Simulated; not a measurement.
# Hf4S11: the cost of one run

Program: an electronic-structure code. Level of theory: DFT r2SCAN, scalar-relativistic, plane waves, PAW. These are calculated values, not measurements.

1 further run of the same task is left out (set aside as unsound or not needed).

**1. The starting structure**

Symmetry: P2_1/m, No. 11, monoclinic system. The conventional cell has a = 5.143 Å, b = 3.609 Å, c = 9.226 Å, α = 90.00°, β = 97.45°, γ = 90.00°. Hf (site symmetry m) is surrounded by 8 S at 2.59 to 2.73 Å. Around S (site symmetry m) lie 1 S at 2.08 Å and 2 Hf at 2.60 Å. S (site symmetry m) is surrounded by 4 Hf at 2.59 to 2.73 Å.

As a file:

```cif
data_structure
_symmetry_space_group_name_H-M 'P2_1/m'
_symmetry_Int_Tables_number 11
_cell_length_a 5.1425
_cell_length_b 3.6087
_cell_length_c 9.2259
_cell_angle_alpha 90.000
_cell_angle_beta 97.448
_cell_angle_gamma 90.000
_cell_volume 169.77
loop_
_atom_site_label
_atom_site_type_symbol
_atom_site_symmetry_multiplicity
_atom_site_Wyckoff_symbol
_atom_site_fract_x
_atom_site_fract_y
_atom_site_fract_z
_atom_site_occupancy
Hf1 Hf 2 e 0.28504 0.75000 0.65079 1
S1 S 2 e 0.87704 0.75000 0.17921 1
S2 S 2 e 0.23796 0.25000 0.44836 1
S3 S 2 e 0.52686 0.25000 0.82056 1
```

It goes back to an entry of the Materials Project.

This cell was relaxed beforehand with the same method: volume 21.22 Å³/atom, gap on the mesh 1.48 eV.

Its energy, with the smearing taken to zero, is -36911.9932 eV for the 8-atom cell on a 6×8×4 mesh; differences below count from it.

**2. Cell: 1 of 12 S atoms taken out at random**

From a supercell with 12 S sites, 1 are emptied at random; the cell stays neutral and all atoms are shaken by 0.02 Å.

The cell holds 4 Hf, 11 S: a = 6.282 Å, b = 6.282 Å, c = 9.226 Å, α = 83.91°, β = 83.91°, γ = 70.12°.

**3. Relaxation without symmetry, coarse mesh**

Cell and atoms move without symmetry, on a coarse mesh with loose thresholds.

input.yaml reads:

```yaml
crystal:
  lattice:
    - [-5.142539458, 3.6087176405, -0.0033734013]
    - [-5.142539458, -3.6087176405, -0.0033734013]
    - [-1.2019125956, 0.0, 9.1473063927]
  atoms:
    - { symbol: Hf, position: [0.7356442369, 0.9817342042, 0.6555697544] }
    - { symbol: Hf, position: [0.2368381561, 0.482520794, 0.651669007] }
    - { symbol: Hf, position: [0.267945396, 0.0228871845, 0.3493816563] }
    - { symbol: Hf, position: [0.768872689, 0.5188093085, 0.3539795048] }
    - { symbol: S, position: [0.4379857077, 0.6865742696, 0.1807969892] }
    - { symbol: S, position: [0.9369413942, 0.1889757018, 0.1778374829] }
    - { symbol: S, position: [0.5696694336, 0.3112860365, 0.8172605024] }
    - { symbol: S, position: [0.0653823787, 0.8106178466, 0.8233680331] }
    - { symbol: S, position: [0.5005001337, 0.2612296962, 0.44950321] }
    - { symbol: S, position: [0.0095440745, 0.752295965, 0.4522334146] }
    - { symbol: S, position: [0.994856769, 0.2444790145, 0.5508581542] }
    - { symbol: S, position: [0.3594995529, 0.1113990299, 0.8204724105] }
    - { symbol: S, position: [0.8565973375, 0.6174247873, 0.8217619636] }
    - { symbol: S, position: [0.6378419529, 0.8895843499, 0.1757094305] }
    - { symbol: S, position: [0.1360624281, 0.3897150201, 0.1793029518] }
  symmetry: { detect: false }
basis:
  ecutwfc: 500
kpoints:
  mp_grid: { grid: [2, 2, 2], shift: [0.5, 0.5, 0.5] }
hamiltonian:
  xc: r2scan
scf:
  occupations: { method: gaussian, width: 0.1 }
  lower_state_search: "off"
output:
  forces: true
  stress: true
  eigenvalues: true
relax:
  adjacent_minimum: "off"
  f_tol: 0.04
  max_steps: 50
  cell: { stress_tol: 0.3 }
```

On the command line:

```
$ dft run input.yaml --threads 4 --pin off --max-ram 9216MiB --backend cpu --events-out ev --progress --plain --runs-dir out
```

**Question.** How long does this run take on 4 threads of Intel Xeon 6975P-C (Granite Rapids), shared host, and how much memory does it need?

About 2.3 min, with a peak of 1.7 GiB.
